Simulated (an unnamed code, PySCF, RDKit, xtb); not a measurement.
# Solving C2H3BK+, step by step, part 2 of 2

Given the formula C2H3BK+ (charge +1) and nothing else, which arrangement of the atoms is the most stable in the gas at 298.15 K, and what are its properties?

xtb, the unnamed code and PySCF; isolated molecules. Earlier steps stand in the parts before.

### 10 c072a at CCSD(T)/def2-TZVP

Input file input.yaml:

```yaml
crystal:
  periodic: [false, false, false]
  atoms:
    - symbol: C
      position_ang: [-1.443487, 0.251485, -1.251122]
    - symbol: C
      position_ang: [-0.376010, -0.342565, -1.058263]
    - symbol: B
      position_ang: [-2.752952, 0.967234, -1.489404]
    - symbol: K
      position_ang: [-0.184792, 2.943808, -0.491705]
    - symbol: H
      position_ang: [-3.734268, 0.361431, -1.850309]
    - symbol: H
      position_ang: [-2.835006, 2.175414, -1.318861]
    - symbol: H
      position_ang: [0.508167, -0.959172, -0.918430]
basis:
  gaussian:
    orbitals: def2-TZVP
correlation:
  method: ccsd_t
  frozen_orbitals: {K: 5, B: 1, H: 0, C: 1}
total_charge: 1
magnetization:
  spin_polarized: false
  initial_magnetization: 0
```

Started as:

```
$ dft run input.yaml --threads 1 --pin off --max-ram 2610MiB --events-out events.jsonl --progress --plain --runs-dir runs
```

Standard output, cut to the lines that bear on the results:

```text
Warning: RAYON_NUM_THREADS=1 ignored (pool sized by the plan → 1); use --threads N
Functional definition: HF
  name "HF"
[...]
1060 factors; integrals over basis functions are off by at most 1.1e-3 eV
[...]
mean field -19079.06387367 eV, -701.1426651035 hartree, gradient 1.3e-6 eV, S^2 0.000000; 0 other end points of the search recorded, 0 dependent functions left out
8 core orbitals not correlated: weight in the atoms' cores, before any rotation towards them, 1.000 or more for the frozen orbitals, at most 0.000 for the correlated occupied ones
reference -19079.06387367 eV, -701.1426651035 hartree; 11, 11 occupied and 125, 125 virtual orbitals, 1060 factors
second order -14.91732698 eV of doubles, -0.00000000 eV of singles
cycle   1  -15.35146618 eV  change   -4.3e-1 eV  update   9.2e-2
[...]
cycle  10  -15.85286865 eV  change    1.7e-5 eV  update   1.0e-5
perturbative correction -0.62853380 eV, -0.0230981911 hartree
Total energy: -19095.54527613 eV, -701.7483454722 hartree
```

It took 65 s on 1 thread of AMD EPYC (Zen 3), shared host; peak memory 0.93 GiB.

### 11 Free energies and the winner

Energies in kcal/mol from c699a; G adds the thermal terms to the CCSD(T)/def2-TZVP energy.

| label | SMILES | spin | PBE-D3(BJ)/def2-SVP | HF/def2-TZVP | MP2/def2-TZVP | CCSD(T)/def2-TZVP | G | share at equilibrium | T1 |
| --- | --- | --- | --- | --- | --- | --- | --- | --- | --- |
| c699a | [H]1[K][B]12[CH][CH]2 ‡ | singlet | 0.0 | 0.0 | 0.0 | 0.0 | 0.0 | 100.0 % | 0.009 |
| c072a | [CH][C]1[BH][H][K]1 ‡ | singlet | 15.6 | 8.5 | 8.8 | 8.3 | 5.9 | < 0.1 % | 0.012 |

‡ marks the bonded skeleton alone, with all bonds drawn single: no Lewis structure was assigned that passes a check against the bond lengths.

Lowest found: c699a, `[H]1[K][B]12[CH][CH]2` ‡, a singlet of point group Cs. Bond lengths: C1–C2 1.365 Å, C1–B3 1.473 Å, C2–B3 1.493 Å, B3–K4 3.075 Å, C1–H5 1.098 Å, B3–H6 1.207 Å, C2–H7 1.103 Å. Some angles: C1–C2–B3 61.8°, C2–C1–B3 63.4°, C1–B3–C2 54.8°, C1–B3–K4 138.0°, C2–B3–K4 83.2°, C1–C2–H7 136.4°, B3–C2–H7 161.7°, C2–C1–H5 139.3°, B3–C1–H5 157.4°, C1–B3–H6 152.3°.

```xyz
7

C     1.7741   -0.4211   -0.4057
C     1.9871    0.6048    0.4696
B     1.7926    0.9381   -0.9729
K     2.1674    3.8238    0.0196
H     1.6902   -1.5163   -0.3999
H     1.7116    1.7123   -1.8955
H     2.1606    0.7070    1.5538
```

‡ marks the bonded skeleton alone, with all bonds drawn single: no Lewis structure was assigned that passes a check against the bond lengths.

### 12 Density, orbitals and dipole (PBE0/def2-TZVPD)

Input file input.yaml:

```yaml
crystal:
  periodic: [false, false, false]
  atoms:
    - {symbol: C, position_ang: [1.774079, -0.421126, -0.405668]}
    - {symbol: C, position_ang: [1.987109, 0.604810, 0.469559]}
    - {symbol: B, position_ang: [1.792579, 0.938114, -0.972946]}
    - {symbol: K, position_ang: [2.167387, 3.823819, 0.019568]}
    - {symbol: H, position_ang: [1.690246, -1.516322, -0.399863]}
    - {symbol: H, position_ang: [1.711565, 1.712260, -1.895460]}
    - {symbol: H, position_ang: [2.160608, 0.707008, 1.553789]}
basis:
  gaussian:
    orbitals: def2-TZVPD
output: {forces: true, orbitals: {seedname: orbitals}}
hamiltonian:
  xc: pbe0
total_charge: 1
```

Started as:

```
$ dft run input.yaml --threads 1 --pin off --max-ram 2610MiB --events-out events.jsonl --progress --plain --runs-dir runs
```

Standard output, cut to the lines that bear on the results:

```text
Warning: RAYON_NUM_THREADS=1 ignored (pool sized by the plan → 1); use --threads N
Functional definition: PBE0
  name "PBE0"
[...]
1041 factors; their error is unknown
[...]
mean field -19110.28194398 eV, -702.2899080271 hartree, gradient 1.3e-5 eV, S^2 0.000000; 0 other end points of the search recorded, 0 dependent functions left out
[...]
reference -19110.28197822 eV, -702.2899092851 hartree; 19, 19 occupied and 155, 155 virtual orbitals, 1041 factors
Total energy: -19110.28197822 eV, -702.2899092851 hartree
Atom 0 at     1.774079    -0.421126    -0.405668 Å, force     0.093945     0.558271     0.332501 eV/Å
Atom 1 at     1.987109     0.604810     0.469559 Å, force    -0.097793    -0.432139    -0.421534 eV/Å
Atom 2 at     1.792579     0.938114    -0.972946 Å, force     0.022830    -0.389248     0.346630 eV/Å
Atom 3 at     2.167387     3.823819     0.019568 Å, force    -0.000841    -0.023919     0.006607 eV/Å
Atom 4 at     1.690246    -1.516322    -0.399863 Å, force     0.051031     0.641582     0.009111 eV/Å
Atom 5 at     1.711565     1.712260    -1.895460 Å, force     0.032602    -0.279430     0.354968 eV/Å
Atom 6 at     2.160608     0.707008     1.553789 Å, force    -0.101772    -0.075116    -0.628283 eV/Å
Dipole moment:     0.134922     1.192130     0.279617 e Å
```

It took 17 s on 1 thread of AMD EPYC (Zen 3), shared host.

### 13 Frequencies after a tight-binding relaxation (GFN2-xTB)

Input file start.xyz:

```xyz
7
c699a
C      1.774079    -0.421126    -0.405668
C      1.987109     0.604810     0.469559
B      1.792579     0.938114    -0.972946
K      2.167387     3.823819     0.019568
H      1.690246    -1.516322    -0.399863
H      1.711565     1.712260    -1.895460
H      2.160608     0.707008     1.553789
```

Started as:

```
$ xtb start.xyz --gfn 2 --ohess tight --chrg 1
```

Standard output, cut to the lines that bear on the results:

```text
* xtb version 6.7.1
[...]
          :  # basis functions                  19          :
[...]
          :  # electrons                        14          :
[...]
          :  Hamiltonian                  GFN2-xTB          :
[...]
          :  net charge                          1          :
          :  unpaired electrons                  0          :
[...]
   *** convergence criteria satisfied after 18 iterations ***
[...]
   *** GEOMETRY OPTIMIZATION CONVERGED AFTER 7 ITERATIONS ***
[...]
   *** convergence criteria satisfied after 3 iterations ***
[...]
         ::                     SUMMARY                     ::
         :::::::::::::::::::::::::::::::::::::::::::::::::::::
         :: total energy              -6.789311576362 Eh    ::
         :: gradient norm              0.000305942131 Eh/a0 ::
         :: HOMO-LUMO gap              1.773911941089 eV    ::
         ::.................................................::
         :: SCC energy                -6.927929116090 Eh    ::
         :: -> isotropic ES            0.155539638993 Eh    ::
         :: -> anisotropic ES         -0.006788193173 Eh    ::
         :: -> anisotropic XC          0.008337764613 Eh    ::
         :: -> dispersion             -0.002392292397 Eh    ::
         :: repulsion energy           0.138617539728 Eh    ::
         :: add. restraining           0.000000000000 Eh    ::
         :: total charge               1.000000000000 e     ::
         :::::::::::::::::::::::::::::::::::::::::::::::::::::
[...]
         7        2.0000           -0.5463007             -14.8656 (HOMO)
         8                         -0.4811106             -13.0917 (LUMO)
[...]
     #   Z          covCN         q      C6AA      α(0)
     1   6 C        2.819    -0.038    28.927     8.812
     2   6 C        3.391    -0.091    26.302     7.953
     3   5 B        3.513     0.159    18.977     7.228
     4  19 K        1.697     0.778   152.486    39.125
     5   1 H        0.927     0.102     1.762     2.076
     6   1 H        1.283     0.005     2.949     2.681
     7   1 H        0.934     0.084     1.935     2.175
[...]
          | TOTAL ENERGY               -6.789311576361 Eh   |
          | TOTAL ENTHALPY             -6.742297401081 Eh   |
          | TOTAL FREE ENERGY          -6.779080282327 Eh   |
          | GRADIENT NORM               0.000305942227 Eh/α |
[...]
```

### 14 Electronic excitations (TD-PBE0/def2-SVPD)

An in-house driver calls PySCF's response routines at TD-PBE0/def2-SVPD; it has no typed input.

Standard output:

```text
coarse grid: 7536 points
cycle   1  E = -702.0810598877  dE =  4.691e-01  |g| = 2.387e-01  |ddm| = 3.399e+00
cycle   2  E = -702.0850328269  dE = -3.973e-03  |g| = 2.162e-01  |ddm| = 7.964e-01
cycle   3  E = -702.0986221828  dE = -1.359e-02  |g| = 3.211e-02  |ddm| = 3.338e-01
cycle   4  E = -702.0987713192  dE = -1.491e-04  |g| = 2.163e-02  |ddm| = 6.014e-02
cycle   5  E = -702.0988938347  dE = -1.225e-04  |g| = 3.514e-03  |ddm| = 2.926e-02
cycle   6  E = -702.0988971266  dE = -3.292e-06  |g| = 1.021e-03  |ddm| = 5.484e-03
final grid: 62424 points
cycle   7  E = -702.1091481517  dE = -1.209e-05  |g| = 4.581e-03  |ddm| = 5.211e-02
cycle   8  E = -702.1091458469  dE =  2.305e-06  |g| = 5.445e-03  |ddm| = 1.275e-02
cycle   9  E = -702.1091543127  dE = -8.466e-06  |g| = 4.374e-04  |ddm| = 6.322e-03
cycle  10  E = -702.1091543697  dE = -5.701e-08  |g| = 1.041e-04  |ddm| = 7.606e-04
cycle  11  E = -702.1091543717  dE = -2.041e-09  |g| = 5.499e-05  |ddm| = 1.680e-04
cycle  12  E = -702.1091543725  dE = -8.042e-10  |g| = 6.515e-06  |ddm| = 7.658e-05
converged SCF energy = -702.1091543725

Static polarisability (au): isotropic 39.298, principal 28.395 42.334 47.165

Singlet excitations
state   eV       nm        f      main configurations
  1   5.9156    209.6   0.00235   H->L+1 0.97
  2   6.2693    197.8   0.00004   H->L+2 0.88, H-1->L+1 0.08
  3   6.6284    187.0   0.02248   H->L 0.99
  4   6.7400    184.0   0.00023   H-1->L+1 0.85, H->L+2 0.09
  5   7.3991    167.6   0.00086   H-1->L+2 0.94
  6   7.5508    164.2   0.01280   H-1->L 0.97
  7   7.7564    159.8   0.00703   H-2->L 0.99
  8   8.0935    153.2   0.06250   H-2->L+1 0.37, H-2->L+2 0.34, H->L+3 0.20

Triplet excitations (Tamm-Dancoff, eV): 5.2605 5.5922 5.8231
```

The roots found:

| excited state | energy (eV) | strength |
| --- | --- | --- |
| 1 | 5.916 | 0.0024 |
| 2 | 6.269 | 0.0000 |
| 3 | 6.628 | 0.0225 |
| 4 | 6.740 | 0.0002 |
| 5 | 7.399 | 0.0009 |
| 6 | 7.551 | 0.0128 |
| 7 | 7.756 | 0.0070 |
| 8 | 8.094 | 0.0625 |

### 15 NMR shieldings (GIAO PBE0/pcSseg-1)

An in-house driver calls PySCF's response routines at GIAO PBE0/pcSseg-1; it has no typed input.

Standard output:

```text
coarse grid: 7536 points
cycle   1  E = -702.1456435606  dE =  4.844e-01  |g| = 2.586e-01  |ddm| = 2.267e+00
cycle   2  E = -702.1493445085  dE = -3.701e-03  |g| = 2.381e-01  |ddm| = 4.641e-01
cycle   3  E = -702.1647081697  dE = -1.536e-02  |g| = 3.396e-02  |ddm| = 2.251e-01
cycle   4  E = -702.1648921147  dE = -1.839e-04  |g| = 2.037e-02  |ddm| = 3.544e-02
cycle   5  E = -702.1649965411  dE = -1.044e-04  |g| = 4.534e-03  |ddm| = 1.716e-02
cycle   6  E = -702.1650013711  dE = -4.830e-06  |g| = 1.298e-03  |ddm| = 4.413e-03
final grid: 62424 points
cycle   7  E = -702.1739880734  dE = -1.397e-05  |g| = 5.356e-03  |ddm| = 1.748e-02
cycle   8  E = -702.1739852812  dE =  2.792e-06  |g| = 6.120e-03  |ddm| = 9.451e-03
cycle   9  E = -702.1739953123  dE = -1.003e-05  |g| = 6.898e-04  |ddm| = 5.197e-03
cycle  10  E = -702.1739954246  dE = -1.122e-07  |g| = 2.163e-04  |ddm| = 6.845e-04
cycle  11  E = -702.1739954357  dE = -1.112e-08  |g| = 5.660e-05  |ddm| = 1.800e-04
cycle  12  E = -702.1739954365  dE = -8.140e-10  |g| = 1.156e-05  |ddm| = 4.732e-05
converged SCF energy = -702.1739954365

GIAO shielding tensors (ppm)
atom      isotropic    diamagn.    paramagn.     s11        s22        s33       span
  0 C       -7.500     253.640    -261.140   -124.542   -108.770    210.810    335.352
  1 C       13.821     260.925    -247.105    -94.436    -72.498    208.395    302.831
  2 B       72.427     197.051    -124.625     16.596     46.625    154.058    137.462
  3 K     1293.513    1324.881     -31.368   1278.328   1285.160   1317.052     38.724
  4 H       20.625      28.680      -8.055     15.660     23.039     23.176      7.516
  5 H       25.110      28.073      -2.962     21.786     25.874     27.671      5.886
  6 H       21.834      29.830      -7.996     17.534     23.868     24.100      6.567
```

Isotropic shieldings (absolute, not shifts):

| atoms | shielding (ppm) |
| --- | --- |
| C1 | -7.5 |
| C2 | 13.8 |
| B3 | 72.4 |
| K4 | 1293.5 |
| H5 | 20.62 |
| H6 | 25.11 |
| H7 | 21.83 |

### 16 One electron fewer at the same geometry (PBE0/def2-TZVPD)

input.yaml: that of step 12 with these lines changed.

```diff
@@ -1 +1,3 @@
+basis:
+  gaussian: {orbitals: def2-TZVPD}
 crystal:
@@ -10,8 +12,4 @@
     - {symbol: H, position_ang: [2.160608, 0.707008, 1.553789]}
-basis:
-  gaussian:
-    orbitals: def2-TZVPD
-output: {forces: true, orbitals: {seedname: orbitals}}
-hamiltonian:
-  xc: pbe0
-total_charge: 1
+total_charge: 2
+magnetization: {spin_polarized: true, initial_magnetization: 1}
+hamiltonian: {xc: {name: PBE0}}
```

Started as:

```
$ dft run input.yaml --threads 1 --pin off --max-ram 2610MiB --events-out events.jsonl --progress --plain --runs-dir runs
```

Standard output:

```text
Warning: RAYON_NUM_THREADS=1 ignored (pool sized by the plan → 1); use --threads N
[... 2 set-up lines as earlier in the session ...]
  parameter a = 0.25
  parameter kappa = 0.804
  parameter beta = 0.06672455060314922
  exchange = (1 - a)*pbe_x(kappa = kappa, mu = beta*pi^2/3) + a*exact_x
  correlation = pbe_c(beta = beta)
1041 factors; their error is unknown
mean field evaluation 1: about -19056.6106 eV, gradient 7.0e1 eV
mean field evaluation 2: about -18838.5565 eV, gradient 1.5e2 eV
mean field evaluation 4: about -19093.3799 eV, gradient 2.0e1 eV
mean field evaluation 8: about -19095.3432 eV, gradient 3.9e-1 eV
mean field evaluation 16: about -19095.4352 eV, gradient 4.4e-3 eV
mean field evaluation 32: about -19095.3764 eV, gradient 3.2e0 eV
mean field -19095.43520753 eV, -701.7443005258 hartree, gradient 2.0e-5 eV, S^2 0.753946; 4 other end points of the search recorded, 0 dependent functions left out
reference -19095.43523777 eV, -701.7443016372 hartree; 19, 18 occupied and 155, 156 virtual orbitals, 1041 factors
Total energy: -19095.43523777 eV, -701.7443016372 hartree
```

Wall time 44 s (1 thread of AMD EPYC (Zen 3), shared host).

Difference from the parent: 14.85 eV.

### 17 One electron more at the same geometry (PBE0/def2-TZVPD)

input.yaml: that of step 16 with these lines changed.

```diff
@@ -1,3 +1 @@
-basis:
-  gaussian: {orbitals: def2-TZVPD}
 crystal:
@@ -12,4 +10,6 @@
     - {symbol: H, position_ang: [2.160608, 0.707008, 1.553789]}
-total_charge: 2
+basis:
+  gaussian: {orbitals: def2-TZVPD}
 magnetization: {spin_polarized: true, initial_magnetization: 1}
 hamiltonian: {xc: {name: PBE0}}
+scf: {lower_state_search: off}
```

Started as:

```
$ dft run input.yaml --threads 1 --pin off --max-ram 2610MiB --events-out events.jsonl --progress --plain --runs-dir runs
```

Standard output, cut to the lines that bear on the results:

```text
Warning: RAYON_NUM_THREADS=1 ignored (pool sized by the plan → 1); use --threads N
[... 2 set-up lines as earlier in the session ...]
[...]
1041 factors; their error is unknown
[...]
mean field -19114.13876598 eV, -702.4316436213 hartree, gradient 5.6e-6 eV, S^2 0.750066; 0 other end points of the search recorded, 0 dependent functions left out
reference -19114.13881920 eV, -702.4316455771 hartree; 20, 19 occupied and 154, 155 virtual orbitals, 1041 factors
Total energy: -19114.13881920 eV, -702.4316455771 hartree
Checks for a lower state left out: stability, starts, cluster_reference, orbital_swaps, neighbouring_geometries, increment
```

Wall time 18 s (1 thread of AMD EPYC (Zen 3), shared host).

Parent less the species with the added electron: 3.86 eV.

### 18 The triplet at the same geometry (PBE0/def2-TZVPD)

input.yaml: that of step 17 with these lines changed.

```diff
@@ -1 +1,4 @@
+basis:
+  gaussian:
+    orbitals: def2-TZVPD
 crystal:
@@ -10,6 +13,7 @@
     - {symbol: H, position_ang: [2.160608, 0.707008, 1.553789]}
-basis:
-  gaussian: {orbitals: def2-TZVPD}
-magnetization: {spin_polarized: true, initial_magnetization: 1}
-hamiltonian: {xc: {name: PBE0}}
-scf: {lower_state_search: off}
+hamiltonian:
+  xc: {name: PBE0}
+magnetization:
+  spin_polarized: true
+  initial_magnetization: 2
+total_charge: 1
```

Started as:

```
$ dft run input.yaml --threads 1 --pin off --max-ram 2610MiB --events-out events.jsonl --progress --plain --runs-dir runs
```

Standard output, cut to the lines that bear on the results:

```text
Warning: RAYON_NUM_THREADS=1 ignored (pool sized by the plan → 1); use --threads N
[... 7 set-up lines as earlier in the session ...]
1041 factors; their error is unknown
mean field evaluation 1: about -19090.3340 eV, gradient 5.3e1 eV
mean field evaluation 2: about -19047.7598 eV, gradient 8.9e1 eV
mean field evaluation 4: about -19104.3400 eV, gradient 1.1e1 eV
mean field evaluation 8: about -19104.9383 eV, gradient 2.3e-1 eV
mean field evaluation 16: about -19105.0310 eV, gradient 4.9e-3 eV
mean field evaluation 32: about -19105.0309 eV, gradient 3.1e-5 eV
mean field -19105.03094785 eV, -702.0969374784 hartree, gradient 1.2e-5 eV, S^2 2.017277; 6 other end points of the search recorded, 0 dependent functions left out
reference -19105.03099133 eV, -702.0969390762 hartree; 20, 18 occupied and 154, 156 virtual orbitals, 1041 factors
Total energy: -19105.03099133 eV, -702.0969390762 hartree
```

It took 91 s on 1 thread of AMD EPYC (Zen 3), shared host; peak memory 0.59 GiB.

It lies 5.25 eV above the singlet.

### 19 Stability of the closed-shell solution (PBE0/def2-SVP)

Input file mol.xyz:

```xyz
7

C      1.774079    -0.421126    -0.405668
C      1.987109     0.604810     0.469559
B      1.792579     0.938114    -0.972946
K      2.167387     3.823819     0.019568
H      1.690246    -1.516322    -0.399863
H      1.711565     1.712260    -1.895460
H      2.160608     0.707008     1.553789
```

Input file job.py:

```python
from pyscf import gto, dft

mol = gto.M(
    atom='mol.xyz',
    basis='def2-svp',
    verbose=3,
    max_memory=1860,
    charge=1,
)

mf = dft.RKS(mol)
mf.xc = 'pbe0'
mf = mf.density_fit(auxbasis='def2-universal-jkfit')
mf.grids.level = 3
mf.max_cycle = 100
mf.kernel()
if not mf.converged:
    mf = mf.newton().run(mf.mo_coeff, mf.mo_occ)

e_tot = mf.e_tot
print('Final energy', e_tot)
mo_i, mo_e, stable_i, stable_e = mf.stability(internal=True, external=True, return_status=True)
print('stable: internal', stable_i, 'external', stable_e)
```

Started as:

```
$ OMP_NUM_THREADS=1 python job.py
```

Standard output:

```text
converged SCF energy = -702.105050719229
Final energy -702.1050507192292
<class 'pyscf.df.df_jk.DFRKS'> wavefunction is stable in the internal stability analysis
<class 'pyscf.df.df_jk.DFRKS'> wavefunction is stable in the real -> complex stability analysis
<class 'pyscf.df.df_jk.DFRKS'> wavefunction is stable in the RHF/RKS -> UHF/UKS stability analysis
stable: internal True external True
```

### 20 Outcome

The summary covers parts 1 to 2.

| quantity | value |
| --- | --- |
| lowest structure found | [H]1[K][B]12[CH][CH]2 ‡, singlet, Cs |
| next finalist | [CH][C]1[BH][H][K]1 ‡, singlet, 5.9 kcal/mol higher in G |
| share at equilibrium, among the finalists | 100.0 % |
| funnel | 64 starts, 28 minima at GFN2-xTB, 16 screening runs, 6 relaxed, 2 ranked |
| harmonic wavenumbers, lowest and highest (PBE-D3(BJ)/def2-SVP) | 90 and 3188 cm⁻¹ |
| rotational constants, same geometry | 0.8912, 0.06675, 0.0621 cm⁻¹ |
| HOMO energy (PBE0/def2-TZVPD) | -12.32 eV |
| LUMO energy (PBE0/def2-TZVPD) | -4.90 eV |
| HOMO–LUMO gap (PBE0/def2-TZVPD) | 7.42 eV |
| lowest excitation (TD-PBE0/def2-SVPD) | 5.92 eV (f = 0.002) |
| strongest of the states computed, same level | 8.09 eV (f = 0.062) |
| lowest triplet excitation, same level, Tamm-Dancoff | 5.26 eV |
| vertical ionisation energy | 14.85 eV |
| vertical recombination energy (electron added) | 3.86 eV |
| vertical triplet less singlet | +5.25 eV |

**Reading.** The search ends on `[H]1[K][B]12[CH][CH]2` ‡. Among the finalists first place is clear (5.9 kcal/mol); structures outside the list aren't covered. PBE-D3(BJ)/def2-SVP, HF/def2-TZVP and MP2/def2-TZVP already put its bonding pattern lowest among the structures in one piece. 2 minima inside the window were never screened. Lowest found is not proven lowest: the search is finite, and each finalist counts with one conformer. Patterns outside the rules of the enumeration were met only by chance. Bonds to the alkali or alkaline-earth atom are largely ionic, and its place along soft bends is ill-defined.

‡ marks the bonded skeleton alone, with all bonds drawn single: no Lewis structure was assigned that passes a check against the bond lengths.
